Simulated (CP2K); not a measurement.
# Cu2 (SMILES [Cu][Cu]) at PBE0/TZV2P-MOLOPT-PBE0-GTH (core potential)

What is the vertical singlet–triplet gap of Cu2 at PBE0/TZV2P-MOLOPT-PBE0-GTH (core potential)? 

Program for the calculation: CP2K 2026.2.

12 further runs of the same task are left out: 11 that didn't finish, 1 set aside as unsound or not needed.

## 1. The system as given

The species is Cu2 (2 atoms), meant as a singlet with charge 0. SMILES: `[Cu][Cu]`. The bond length is the measured one.

Bond lengths: Cu1–Cu2 2.220 Å.

## 2. A single-point energy at PBE0/TZV2P-MOLOPT-PBE0-GTH (core potential)

File run.inp:

```
&global
  project_name run
  run_type ENERGY
  print_level MEDIUM
&end global

&force_eval
  method Quickstep
  &dft
    basis_set_file_name BASIS_MOLOPT_UZH
    basis_set_file_name BASIS_ADMM_UZH
    potential_file_name POTENTIAL_UZH
    &qs
      method GPW
      eps_default 1.0E-10
    &end qs
    &mgrid
      cutoff 400
      rel_cutoff 50
      ngrids 4
    &end mgrid
    # no periodic images
    &poisson
      periodic NONE
      poisson_solver MULTIPOLE
    &end poisson
    &scf
      scf_guess ATOMIC
      eps_scf 1.0E-06
      max_scf 40
      &ot
        minimizer CG
        preconditioner FULL_SINGLE_INVERSE
      &end ot
      &outer_scf
        eps_scf 1.0E-06
        max_scf 5
      &end outer_scf
    &end scf
    &xc
      &xc_functional
        &pbe
          scale_x 0.75
          scale_c 1.0
        &end pbe
      &end xc_functional
      &hf
        fraction 0.25
        &screening
          eps_schwarz 1.0E-09
        &end screening
        &memory
          max_memory 1050
        &end memory
      &end hf
    &end xc
    &auxiliary_density_matrix_method
      admm_type ADMMS
      exch_correction_func PBEX
    &end auxiliary_density_matrix_method
    # extra output
    &print
      &moments
        periodic F
        reference COM
        max_moment 1
      &end moments
      &mo_cubes
        nlumo 5
        nhomo -1
        write_cube F
      &end mo_cubes
      &hirshfeld OFF
      &end hirshfeld
    &end print
  &end dft
  &subsys
    &cell
      abc 7 7 9.2
      periodic NONE
    &end cell
    &coord
      Cu     3.500000     3.500000     3.490150
      Cu     3.500000     3.500000     5.709850
    &end coord
    &kind Cu
      basis_set ORB TZV2P-MOLOPT-PBE0-GTH-q11
      basis_set AUX_FIT admm-tzp-q11
      potential GTH-PBE0-q11
    &end kind
  &end subsys
&end force_eval
```

Launch:

```
$ OMP_NUM_THREADS=1 cp2k.psmp -i run.inp -o run.out
```

The log of the run:

```text
CP2K| version string:                                       CP2K version 2026.2
[...]
 GLOBAL| Method name                                                        CP2K
[...]
 GLOBAL| Run type                                                         ENERGY
[...]
 DFT| Spin restricted Kohn-Sham (RKS) calculation                            RKS
 DFT| Multiplicity                                                             1
[...]
 DFT| Charge                                                                   0
[...]
 FUNCTIONAL| PBE:
 QS| Method:                                                                 GPW
[...]
 QS| Density cutoff [a.u.]:                                                200.0
[...]
 QS| Relative density cutoff [a.u.]:                                        25.0
[...]
                             - Atoms:                                          2
[...]
                             - Spherical basis functions:                     82
[...]
 Number of electrons:                                                         22
[...]
     1 OT CG       0.80E-01    1.8     0.06594967       -96.0387775770 -9.60E+01
[...]
    23 OT CG       0.17E+00    1.1     0.00000078       -96.4653417014 -1.62E-10
  *** SCF run converged in    23 steps ***
[...]
  Overlap energy of the core charge distribution:               0.00000043415090
  Self energy of the core charge distribution:               -130.29402414379825
  Core Hamiltonian energy:                                     44.19750865987946
  Hartree energy:                                               4.39688539898672
  Exchange-correlation energy:                                -11.90742461116714
  Hartree-Fock Exchange energy:                                -2.85828743947180
  Total energy:                                               -96.46534170142010
[...]
                     Mulliken Population Analysis
 #  Atom  Element  Kind  Atomic population                           Net charge
       1     Cu       1         11.000004                             -0.000004
       2     Cu       1         10.999996                              0.000004
 # Total charge                             22.000000                  0.000000
[...]
  Dipole moment [Debye]
    X=  0.5624950E-05 Y= -0.2405481E-04 Z=  0.6174219E-05  Total=      0.0000255
[...]
 HOMO - LUMO gap [eV] :    3.682560
 ENERGY| Total FORCE_EVAL ( QS ) energy [hartree]            -96.465341701420101
[...]
```

It took 42 s on 1 thread of Arm Neoverse V2, shared host; peak memory 0.56 GiB.

## 3. The triplet

File gas.inp:

```
&GLOBAL
  PROJECT gas
  RUN_TYPE ENERGY
  PRINT_LEVEL MEDIUM
&END

&FORCE_EVAL
  METHOD QS
  &DFT
    BASIS_SET_FILE_NAME BASIS_MOLOPT_UZH
    BASIS_SET_FILE_NAME BASIS_ADMM_UZH
    POTENTIAL_FILE_NAME POTENTIAL_UZH
    CHARGE 0
    MULTIPLICITY 3
    UNRESTRICTED_KOHN_SHAM T
    &QS
      METHOD GPW
      EPS_DEFAULT 1.0E-10
    &END
    &MGRID
      CUTOFF 400
      REL_CUTOFF 50
      NGRIDS 4
    &END
    &POISSON
      PERIODIC NONE
      POISSON_SOLVER MULTIPOLE
    &END
    &SCF
      SCF_GUESS ATOMIC
      EPS_SCF 1.0E-06
      MAX_SCF 30
      &OT ON
        MINIMIZER DIIS
        PRECONDITIONER FULL_ALL
      &END
      &OUTER_SCF
        EPS_SCF 1.0E-06
        MAX_SCF 5
      &END
    &END
    &XC
      &XC_FUNCTIONAL
        &PBE
          SCALE_X 0.75
          SCALE_C 1.0
        &END
      &END
      &HF
        FRACTION 0.25
        &SCREENING
          EPS_SCHWARZ 1.0E-09
          SCREEN_ON_INITIAL_P F
        &END
        &INTERACTION_POTENTIAL
          POTENTIAL_TYPE COULOMB
        &END
        &MEMORY
          MAX_MEMORY 1050
        &END
      &END
    &END
    &AUXILIARY_DENSITY_MATRIX_METHOD
      ADMM_TYPE ADMMS
      EXCH_CORRECTION_FUNC PBEX
    &END
    &PRINT
      &MOMENTS
        PERIODIC F
        REFERENCE COM
        MAX_MOMENT 1
      &END
      &MO_CUBES
        NLUMO 3
        NHOMO -1
        WRITE_CUBE F
      &END
      &HIRSHFELD OFF
      &END
    &END
  &END
  &SUBSYS
    &CELL
      ABC [angstrom] 7 7 9.2
      PERIODIC NONE
    &END
    &COORD
      Cu     0.000000     0.000000     0.000000
      Cu     0.000000     0.000000     2.219700
    &END
    &TOPOLOGY
      &CENTER_COORDINATES
      &END
    &END
    &KIND Cu
      BASIS_SET ORB TZV2P-MOLOPT-PBE0-GTH-q11
      BASIS_SET AUX_FIT admm-tzp-q11
      POTENTIAL GTH-PBE0-q11
    &END
  &END
&END
```

Launch:

```
$ OMP_NUM_THREADS=1 cp2k.psmp gas.inp > gas.out
```

The log of the run:

```text
CP2K| version string:                                       CP2K version 2026.2
[...]
 GLOBAL| Method name                                                        CP2K
[...]
 GLOBAL| Run type                                                         ENERGY
[...]
 DFT| Spin unrestricted (spin-polarized) Kohn-Sham calculation               UKS
 DFT| Multiplicity                                                             3
[...]
 DFT| Charge                                                                   0
[...]
 FUNCTIONAL| PBE:
 QS| Method:                                                                 GPW
[...]
 QS| Density cutoff [a.u.]:                                                200.0
[...]
 QS| Relative density cutoff [a.u.]:                                        25.0
[...]
                             - Atoms:                                          2
[...]
                             - Spherical basis functions:                     82
[...]
 Number of electrons:                                                         12
[...]
     1 OT DIIS     0.15E+00    3.5     0.02707161       -96.1422424990 -9.61E+01
[...]
    24 OT DIIS     0.15E+00    2.7     0.00000071       -96.4107602198 -2.94E-08
  *** SCF run converged in    24 steps ***
[...]
  Overlap energy of the core charge distribution:               0.00000043415090
  Self energy of the core charge distribution:               -130.29402414379825
  Core Hamiltonian energy:                                     43.52023430048904
  Hartree energy:                                               4.91641731416024
  Exchange-correlation energy:                                -11.74483383128744
  Hartree-Fock Exchange energy:                                -2.80855429352986
  Total energy:                                               -96.41076021981536
[...]
                     Mulliken Population Analysis
 #  Atom  Element  Kind  Atomic population (alpha,beta) Net charge  Spin moment
       1     Cu       1         5.999957     5.000076    -0.000033     0.999881
       2     Cu       1         6.000043     4.999924     0.000033     1.000119
 # Total charge and spin       12.000000    10.000000     0.000000     2.000000
[...]
  Dipole moment [Debye]
    X=  0.1971825E-03 Y= -0.1122046E-03 Z=  0.1177532E-03  Total=      0.0002556
[...]
 HOMO - LUMO gap [eV] :    2.189775
 ENERGY| Total FORCE_EVAL ( QS ) energy [hartree]            -96.410760219815359
[...]
```

It took 3.9 min on 1 thread of Arm Neoverse V2, shared host; peak memory 0.72 GiB.

## 4. Outcome

Level: PBE0/TZV2P-MOLOPT-PBE0-GTH (core potential).

| quantity | value |
| --- | --- |
| singlet: total energy | -96.46534 Eh |
| singlet: dipole moment | 0.00 D |
| singlet: HOMO energy | -5.74 eV |
| singlet: LUMO energy | -2.06 eV |
| singlet: HOMO–LUMO gap | 3.68 eV |
| triplet: total energy | -96.41076 Eh |
| triplet: dipole moment | 0.00 D |
| triplet: HOMO energy (highest over α and β) | -4.62 eV |
| triplet: LUMO energy (lowest over α and β) | -3.89 eV |
| triplet: ⟨S²⟩ | 2.028 |
| vertical energy of the triplet above the singlet | 1.485 eV |

At this shape the triplet lies 1.49 eV (34 kcal/mol) above the singlet.
